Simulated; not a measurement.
# CdTeH: the cost of one run

Method: DFT PBE, scalar-relativistic, plane waves, PAW.

The COD entry's cell or inner coordinates are ideal or old and differ from later refinements, so a difference from it is no clean test against experiment.

11 further runs of the same task are left out: 11 set aside as unsound or not needed. Runs told in other sessions of the task aren't counted.

**1. The structure to begin with**

It takes space group F-43m (No. 216, cubic). The conventional cell has a = 6.410 Å, b = 6.410 Å, c = 6.410 Å, α = 90.00°, β = 90.00°, γ = 90.00°. Around Cd (site symmetry -43m) lie 4 Te at 2.78 Å. Te (site symmetry -43m) is surrounded by 4 Cd at 2.78 Å.

Structure file:

```
CELL_PARAMETERS angstrom
0.00000 3.20500 3.20500
3.20500 0.00000 3.20500
3.20500 3.20500 0.00000
ATOMIC_POSITIONS crystal
Cd 0.00000 0.00000 0.00000
Te 0.75000 0.75000 0.75000
```

Source of the structure: the Crystallography Open Database.

**7. Setting up the map**

Atoms count from 1 in the order of the input.

H2 lies flat over one site of a rigid substrate while its bond length and height are varied.

The axes are (1) distance H5-H6: 8 values from 0.650 to 2.650 Å; (2) height of the H2 axis above the plane of Cd4: 9 values from 0.45 to 3.60 Å.

Nothing else is relaxed. Points are written as (first, second).

(The set-up runs are not shown.)

**8. Point (1.495 Å, 1.09 Å)**

input.yaml reads:

```yaml
crystal:
  lattice:
    - [4.6794578624, 0.0, 0.0]
    - [-2.3397289312, 4.0525293848, 0.0]
    - [0.0, 0.0, 22.5807281007]
  atoms:
    - { symbol: Te, position: [0.0, 0.0, 0.1771422065] }
    - { symbol: Cd, position: [0.3333333333, 0.6666666667, 0.2194433374] }
    - { symbol: Te, position: [0.3333333333, 0.6666666667, 0.3590151309] }
    - { symbol: Cd, position: [0.6666666667, 0.3333333333, 0.3800022773] }
    - { symbol: H, position: [0.574440315, 0.425559685, 0.4282735285] }
    - { symbol: H, position: [0.7588930183, 0.2411069817, 0.4282735285] }
basis:
  ecutwfc: 420
kpoints:
  mp_grid: { grid: [6, 6, 1] }
hamiltonian:
  xc: pbe
  pseudopotentials: { kind: paw, paw: { folder: soft_1 } }
scf:
  occupations: { method: gaussian, width: 0.05 }
output:
  forces: true
  eigenvalues: true
efield:
  axis: 3
  dipole_correction: true
  ramp_width: 0.04
```

Launch:

```bash
> dft run input.yaml --threads 1 --pin off --max-ram 3072MiB --backend cpu --events-out ev --progress --plain --runs-dir out
```

Q: Estimate wall time and peak memory on 1 thread of Arm Neoverse V2, shared host.

About 21 s, with a peak of 0.58 GiB.
